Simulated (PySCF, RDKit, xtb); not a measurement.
**C2H4AlI: a search for the lowest isomer**

Task: start from the formula C2H4AlI, draw up candidate structures, narrow them down in stages, and characterise the one that lies lowest at 1000 K.

Plan: many cheap relaxations first (GFN2-xTB), then density-functional screening, relaxation at PBE0-D4/def2-SVP, vibrations (at GFN2-xTB) and a final energy. The numbers are computed, not measured.

1 further run of the same task is left out (set aside as unsound or not needed).

## Step 1: Candidates

All bonding patterns within simple valence rules are listed by program: one Lewis structure each, at most two rings and one unusual centre or charged pair. O–O, O–halogen and N–halogen bonds and N–N–N chains are not drawn. That gives 31 candidates.

c006 C[C][AlH][I]; c035 [CH][Al]([CH3])[I]; c055 C[C-]([AlH+])I; c059 [CH][Al]([CH3])[I] (triplet); c143 [CH2-][Al+][CH2]I; c146 [Al][CH2]CI; c150 C=[C]([AlH2])I; c152 [I][Al]1[CH2][CH2]1; c197 [CH][AlH][CH2]I (triplet); c214 [AlH2][C]CI (triplet); c303 C[C][AlH][I] (triplet); c317 [CH3][AlH][C]I (triplet); c384 [CH][C@H]([AlH2])I (triplet); c408 [AlH+][CH-]CI; c415 [CH][CH2][AlH][I] (triplet); c468 [CH][CH2][AlH][I]; c483 [AlH2][C]CI; c587 C[C@H]([Al])I (triplet); c608 [AlH2][CH2][C]I (triplet); c638 [AlH2]/[CH]=C/I; c688 C[CH-][Al+][I]; c703 C[C@H]([Al])I; c710 [AlH2]/[CH]=C\I; c733 I[C@@H]1[CH2][AlH]1; c748 [CH3][AlH][C]I; c758 [Al][CH2]CI (triplet); c785 [CH][AlH][CH2]I; c820 [AlH2][CH2][C]I; c898 C=[CH][AlH][I]; c939 [CH3][Al+][CH-]I; c974 [CH][C@H]([AlH2])I.

Candidates are built by distance geometry, with a force field where one applies, in up to four conformers (letters a to d). 10 starts with atoms placed at random are added, to find patterns that the rules miss.

## Step 2: Search with GFN2-xTB

All 76 starts are relaxed the same way. One of them, c008 (atoms placed at random), in full:

File start.xyz:

```xyz
8
c008
C      0.222210     1.143370     1.315190
C      1.121780     2.044930     0.383310
Al     0.000990    -0.500080     0.080930
I      0.126640    -1.120360    -2.061670
H      0.163090     0.712930    -1.723000
H      2.077560    -0.441790     0.437170
H     -1.369570    -0.922480     0.564550
H     -0.933190     0.623980    -0.959410
```

Launch:

```console
$ xtb start.xyz --gfn 2 --opt
```

The program printed, shortened:

```text
* xtb version 6.7.1
[...]
          :  # basis functions                  32          :
[...]
          :  # electrons                        22          :
[...]
          :  Hamiltonian                  GFN2-xTB          :
[...]
          :  net charge                          0          :
          :  unpaired electrons                  0          :
[...]
   *** convergence criteria satisfied after 28 iterations ***
[...]
   *** GEOMETRY OPTIMIZATION CONVERGED AFTER 75 ITERATIONS ***
[...]
   *** convergence criteria satisfied after 3 iterations ***
[...]
         ::                     SUMMARY                     ::
         :::::::::::::::::::::::::::::::::::::::::::::::::::::
         :: total energy             -11.157903905688 Eh    ::
         :: gradient norm              0.000290313824 Eh/a0 ::
         :: HOMO-LUMO gap              4.926237757016 eV    ::
         ::.................................................::
         :: SCC energy               -11.342232340702 Eh    ::
         :: -> isotropic ES            0.032268855691 Eh    ::
         :: -> anisotropic ES          0.004123922206 Eh    ::
         :: -> anisotropic XC          0.006963120835 Eh    ::
         :: -> dispersion             -0.004760416168 Eh    ::
         :: repulsion energy           0.184328435014 Eh    ::
         :: add. restraining           0.000000000000 Eh    ::
         :: total charge              -0.000000000000 e     ::
         :::::::::::::::::::::::::::::::::::::::::::::::::::::
[...]
        11        2.0000           -0.4195610             -11.4168 (HOMO)
        12                         -0.2385251              -6.4906 (LUMO)
[...]
          | TOTAL ENERGY              -11.157903905688 Eh   |
          | GRADIENT NORM               0.000290313824 Eh/α |
          | HOMO-LUMO GAP               4.926237757016 eV   |
           -------------------------------------------------
[...]
```

## Step 3: The minima found

75 of the 76 relaxations converged; the search merged 35 into others by its test of bonds and energy. 40 distinct structures remain, the lowest 22 here:

```
label             start              SMILES after     spin  energy (kcal/mol)           note
c898b  drawn and random            C=[CH][AlH][I]  singlet                0.0               
c408a             drawn            C=[CH][AlH][I]  singlet                0.2  bonds changed
c974a             drawn      [AlH2][I].[CH][CH] ‡  singlet               15.8  loosely bound
c820b  drawn and random     [CH2][C]1[AlH2][I]1 ‡  singlet               30.7  bonds changed
c152a             drawn       [I][Al]1[CH2][CH2]1  singlet               31.6               
c688a             drawn            C[CH-][Al+][I]  singlet               33.6               
 c376            random  [CH][C][AlH][I].[H][H] ‡  singlet               35.6  loosely bound
c146a             drawn      [Al][I].[CH2][CH2] ‡  singlet               36.9  loosely bound
 c092            random      [Al][I].[CH2][CH2] ‡  singlet               38.0     fell apart
c710a             drawn           [AlH2]/[CH]=C\I  singlet               40.5               
c638a             drawn           [AlH2]/[CH]=C/I  singlet               41.2               
c483b             drawn       [CH][C][AlH2][IH] ‡  singlet               47.4  bonds changed
c483a             drawn      [CH][C][AlH2].[IH] ‡  singlet               55.8     fell apart
c703a             drawn      [CH3][CH]1[Al][I]1 ‡  singlet               56.7  bonds changed
c758a             drawn       [I][Al]1[CH2][CH2]1  triplet               59.8  bonds changed
c587b             drawn            C[CH-][Al+][I]  triplet               61.8  bonds changed
c006c             drawn              C[C][AlH][I]  singlet               62.2               
c006b             drawn              C[C][AlH][I]  singlet               62.8               
c303a             drawn              C[C][AlH][I]  triplet               63.9               
c415b             drawn     [I][AlH]1[CH][CH2]1 ‡  triplet               68.0  bonds changed
c035b             drawn      [CH3][Al]1[CH][I]1 ‡  singlet               69.2  bonds changed
c415c             drawn            C=[CH][AlH][I]  triplet               70.2  bonds changed
```

‡ marks the bonded skeleton alone, with all bonds drawn single: no Lewis structure was assigned that passes a check against the bond lengths.

GFN2-xTB has no spin polarisation, so it can't rank spin states and is rough for open shells.

## Step 4: Single points on the low minima

A choice of the minima (the low ones first, few conformers of a pattern, up to a cap) and the lowest that fell apart get a single point at r2SCAN-D4/def2-SVP on the tight-binding geometry, and one at HF/STO-3G for comparison. Some singlets are also tried as triplets at the same geometry (label ending in t). The first, c898b:

File input.py:

```python
from pyscf import gto, dft

molecule = gto.M(
    atom=[
    ('C', (-0.318186, -0.672273, 1.608568)),
    ('C', (-0.234954, -1.870443, 1.024861)),
    ('Al', (1.144003, -3.023110, 1.829003)),
    ('I', (1.784631, -5.374769, 1.195432)),
    ('H', (-1.013800, 0.101197, 1.310180)),
    ('H', (0.335554, -0.418185, 2.437761)),
    ('H', (-0.910715, -2.084637, 0.195479)),
    ('H', (1.934712, -2.412995, 2.994155)),
],
    ecp={'I': 'def2-svp'},
    max_memory=3720,
    basis='def2-svp',
    verbose=3,
)

myscf = dft.RKS(molecule)
myscf.xc = 'r2scan'
myscf = myscf.density_fit(auxbasis='def2-universal-jkfit')
myscf.conv_tol = 1e-09
myscf.disp = 'd4'
myscf.max_cycle = 100
myscf.grids.level = 3
myscf.kernel()
if not myscf.converged:
    myscf = myscf.newton().run(myscf.mo_coeff, myscf.mo_occ)

e_final = myscf.e_tot
print('Final energy', e_final)
```

Launch:

```console
$ OMP_NUM_THREADS=2 python input.py
```

The program printed:

```text
converged SCF energy = -618.678790284184
Final energy -618.6787902841843
```

Run time: 14 s. Hardware: 2 threads of Arm Neoverse V1, shared host; peak memory 0.46 GiB.

Relative energies in kcal/mol, each column from its lowest structure that stays in one piece:

```
 label                    SMILES     spin  GFN2-xTB  HF/STO-3G  r2SCAN-D4/def2-SVP
 c408a            C=[CH][AlH][I]  singlet       0.2        0.0                 0.0
 c898b            C=[CH][AlH][I]  singlet       0.0        1.3                 0.1
 c146a      [Al][I].[CH2][CH2] ‡  singlet      36.9       40.7                15.6
  c092      [Al][I].[CH2][CH2] ‡  singlet      38.0       41.5                18.4
 c152a       [I][Al]1[CH2][CH2]1  singlet      31.6       29.1                19.9
 c587b            C[CH-][Al+][I]  triplet      61.8       25.0                30.3
 c974a      [AlH2][I].[CH][CH] ‡  singlet      15.8       55.1                42.3
 c758a       [I][Al]1[CH2][CH2]1  triplet      59.8       59.0                43.8
 c820b     [CH2][C]1[AlH2][I]1 ‡  singlet      30.7       54.3                45.6
 c688a            C[CH-][Al+][I]  singlet      33.6       74.8                46.2
  c376  [CH][C][AlH][I].[H][H] ‡  singlet      35.6       59.8                47.0
c146at      [Al][I].[CH2][CH2] ‡  triplet         –          –                61.9
c408at            C=[CH][AlH][I]  triplet         –          –                86.2
```

‡ marks the bonded skeleton alone, with all bonds drawn single: no Lewis structure was assigned that passes a check against the bond lengths.

(Continued in part 2 of 4.)
